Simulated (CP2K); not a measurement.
**AlAsH3F (SMILES [F][AlH][AsH2]) at GFN2-xTB**

What is the energy difference between two shapes of AlAsH3F at GFN2-xTB? 

The results are computed with CP2K 2026.2.

3 further runs of the same task are left out: 1 that didn't finish, 2 set aside as unsound or not needed.

## Step 1: The molecule

AlAsH3F: 6 atoms, total charge 0, spin state singlet. SMILES: `[F][AlH][AsH2]`. Geometry: a GFN2-xTB relaxation, a rough one for these elements and not checked as a minimum. This is one conformer, not always the lowest.

Bond lengths: F1–Al2 1.657 Å, Al2–As3 2.399 Å, Al2–H4 1.541 Å, As3–H5 1.518 Å, As3–H6 1.516 Å. Angles: F1–Al2–As3 121.5°, F1–Al2–H4 109.0°, As3–Al2–H4 129.5°, Al2–As3–H5 85.2°, Al2–As3–H6 82.9°, H5–As3–H6 88.6°.

## Step 2: Energy and forces at GFN2-xTB

Input file mol.inp:

```
&GLOBAL
 PROJECT_NAME mol
 RUN_TYPE ENERGY_FORCE
 PRINT_LEVEL MEDIUM
&END GLOBAL
&FORCE_EVAL
 METHOD Quickstep
 &DFT
  CHARGE 0
  MULTIPLICITY 1
  &QS
   METHOD XTB
   EPS_DEFAULT 1.0E-10
   &XTB
    GFN_TYPE TBLITE
    &TBLITE
     METHOD GFN2
    &END TBLITE
    CHECK_ATOMIC_CHARGES F
   &END XTB
  &END QS
  &POISSON
   PERIODIC NONE
   POISSON_SOLVER ANALYTIC
  &END POISSON
  &SCF
   SCF_GUESS ATOMIC
   EPS_SCF 1.0E-06
   MAX_SCF 150
   ADDED_MOS 4
   &DIAGONALIZATION
    ALGORITHM STANDARD
   &END DIAGONALIZATION
   &MIXING
    METHOD DIRECT_P_MIXING
    ALPHA 0.4
   &END MIXING
  &END SCF
  &PRINT
   &MOMENTS
    PERIODIC F
    REFERENCE COM
    MAX_MOMENT 1
   &END MOMENTS
   &MO ON
    ENERGIES T
    OCCUPATION_NUMBERS T
    NDIGITS 6
    &EACH
     QS_SCF 0
    &END EACH
    ADD_LAST NUMERIC
   &END MO
   &HIRSHFELD OFF
   &END HIRSHFELD
  &END PRINT
 &END DFT
 &SUBSYS
  &CELL
   ABC [angstrom] 18 19.3 18.6
   PERIODIC NONE
  &END CELL
  &COORD
   SCALED T
   F    0.46440944   0.41536658   0.56863629
   Al   0.46030889   0.46259093   0.49432984
   As   0.48133167   0.58530959   0.49649866
   H    0.44365778   0.41469041   0.43002016
   H    0.55634222   0.56804326   0.46382661
   H    0.51357722   0.56948938   0.56997984
  &END COORD
 &END SUBSYS
 &PRINT
  &FORCES ON
  &END FORCES
 &END PRINT
&END FORCE_EVAL
```

Command:

```
$ OMP_NUM_THREADS=1 cp2k.psmp mol.inp > mol.out
```

Output (excerpt; [...] marks lines left out):

```text
CP2K| version string:                                       CP2K version 2026.2
[...]
 GLOBAL| Method name                                                        CP2K
[...]
 GLOBAL| Run type                                                   ENERGY_FORCE
[...]
                             - Atoms:                                          6
[...]
                             - Spherical basis functions:                     25
[...]
 Number of electrons:                                                         18
[...]
  *** SCF run converged in    17 steps ***
[...]
  Fermi energy:                                                -0.26424356263158
[...]
 TB_DIPOLE| Moment [Debye]          0.13984306       2.55886205      -0.73170320
 TB_DIPOLE| Derivative [a.u.]       0.00000000       0.00000000       0.00000000
[...]
 ENERGY| Total FORCE_EVAL ( QS ) energy [hartree]             -9.786072349669931
 FORCES| Atomic forces [hartree/bohr]
 FORCES|   Atom     x               y               z               |f|
 FORCES|      1 -4.06228421E-05  6.77303348E-05 -3.77780738E-05   8.75488230E-05
 FORCES|      2 -3.70402765E-05 -1.49811540E-04  1.23378845E-05   1.54815061E-04
 FORCES|      3  3.95501265E-05 -1.59869405E-05  5.90176603E-05   7.28208693E-05
 FORCES|      4  7.20013615E-05  9.70901738E-05  6.36938097E-05   1.36629423E-04
 FORCES|      5 -4.78063407E-05  3.21704329E-05 -1.50059243E-06   5.76423000E-05
 FORCES|      6  1.39179713E-05 -3.11924606E-05 -9.57706883E-05   1.01679419E-04
 FORCES| Sum    -4.22804966E-17  6.32970781E-17  9.71309621E-17
 FORCES| Total atomic force                                       1.23404150E-16
[...]
```

Wall time 0.26 s (1 thread of Arm Neoverse V2, shared host).

## Step 3: The distorted shape at the same level

Input file gas.inp:

```
&GLOBAL
  PROJECT_NAME gas
  RUN_TYPE ENERGY_FORCE
  PRINT_LEVEL MEDIUM
&END GLOBAL
&FORCE_EVAL
  METHOD Quickstep
  &DFT
    &QS
      METHOD XTB
      EPS_DEFAULT 1.0E-10
      &XTB
        GFN_TYPE TBLITE
        &TBLITE
          METHOD GFN2
        &END TBLITE
        CHECK_ATOMIC_CHARGES F
      &END XTB
    &END QS
    &POISSON
      PERIODIC NONE
      POISSON_SOLVER ANALYTIC
    &END POISSON
    &SCF
      SCF_GUESS ATOMIC
      EPS_SCF 1.0E-06
      MAX_SCF 150
      ADDED_MOS 4
      &DIAGONALIZATION
        ALGORITHM STANDARD
      &END DIAGONALIZATION
      &MIXING
        METHOD DIRECT_P_MIXING
        ALPHA 0.4
      &END MIXING
    &END SCF
    &PRINT
      &MOMENTS
        PERIODIC F
        REFERENCE COM
        MAX_MOMENT 1
      &END MOMENTS
      &MO ON
        ENERGIES T
        OCCUPATION_NUMBERS T
        NDIGITS 6
        &EACH
          QS_SCF 0
        &END EACH
        ADD_LAST NUMERIC
      &END MO
      &HIRSHFELD OFF
      &END HIRSHFELD
    &END PRINT
  &END DFT
  &SUBSYS
    &CELL
      ABC 18 19.3 18.6
      PERIODIC NONE
    &END CELL
    &COORD
      SCALED T
      F    0.46562994   0.41340803   0.56785272
      Al   0.45970389   0.46144026   0.49452728
      As   0.48139072   0.58659197   0.49587540
      H    0.44409233   0.41436026   0.42953798
      H    0.55590767   0.56665751   0.46461013
      H    0.51258217   0.56954145   0.57046202
    &END COORD
  &END SUBSYS
  &PRINT
    &FORCES ON
    &END FORCES
  &END PRINT
&END FORCE_EVAL
```

Command:

```
$ OMP_NUM_THREADS=1 cp2k.psmp gas.inp > gas.out
```

Output (excerpt; [...] marks lines left out):

```text
CP2K| version string:                                       CP2K version 2026.2
[...]
 GLOBAL| Method name                                                        CP2K
[...]
 GLOBAL| Run type                                                   ENERGY_FORCE
[...]
                             - Atoms:                                          6
[...]
                             - Spherical basis functions:                     25
[...]
 Number of electrons:                                                         18
[...]
  *** SCF run converged in    17 steps ***
[...]
  Fermi energy:                                                -0.26696602674697
[...]
 TB_DIPOLE| Moment [Debye]          0.03151482       2.46409315      -0.73617076
 TB_DIPOLE| Derivative [a.u.]       0.00000000       0.00000000       0.00000000
[...]
 ENERGY| Total FORCE_EVAL ( QS ) energy [hartree]             -9.785542993109326
 FORCES| Atomic forces [hartree/bohr]
 FORCES|   Atom     x               y               z               |f|
 FORCES|      1 -1.24393412E-04 -6.66965244E-04  1.44425257E-03   1.59567598E-03
 FORCES|      2  1.59968082E-03  9.43297406E-03 -1.38514513E-03   9.66739910E-03
 FORCES|      3 -1.30330969E-03 -9.53201493E-03  4.08967536E-03   1.04538686E-02
 FORCES|      4 -3.80605908E-04 -5.27747991E-04 -3.96828212E-04   7.62136096E-04
 FORCES|      5  1.43865185E-03  1.03451170E-04 -7.32130727E-04   1.61754032E-03
 FORCES|      6 -1.23002365E-03  1.19030293E-03 -3.01982385E-03   3.47118357E-03
 FORCES| Sum     1.43114687E-17 -1.53956708E-17 -4.20670443E-17
 FORCES| Total atomic force                                       4.70263866E-17
[...]
```

Run time: 0.2 s. Hardware: 1 thread of Arm Neoverse V2, shared host.

## Step 4: What came out

Level: GFN2-xTB.

```
                                                  quantity        value
                                 first shape: total energy  -9.78607 Eh
    first shape: dipole moment (from atomic charges alone)       2.67 D
                                  first shape: HOMO energy    -10.12 eV
                                  first shape: LUMO energy     -6.29 eV
                                first shape: HOMO–LUMO gap      3.82 eV
                     first shape: largest force on an atom   0.008 eV/Å
                             distorted shape: total energy  -9.78554 Eh
distorted shape: dipole moment (from atomic charges alone)       2.57 D
                              distorted shape: HOMO energy    -10.08 eV
                              distorted shape: LUMO energy     -6.37 eV
                            distorted shape: HOMO–LUMO gap      3.71 eV
                 distorted shape: largest force on an atom   0.538 eV/Å
                    energy change with the atoms displaced     0.014 eV
```

With the atoms displaced the energy rises by 0.01 eV (1.4 kJ/mol). The dipole (first shape) comes from point charges on the atoms alone, without atomic dipoles, so it is partial. The dipole (distorted shape) comes from point charges on the atoms alone, without atomic dipoles, so it is partial.
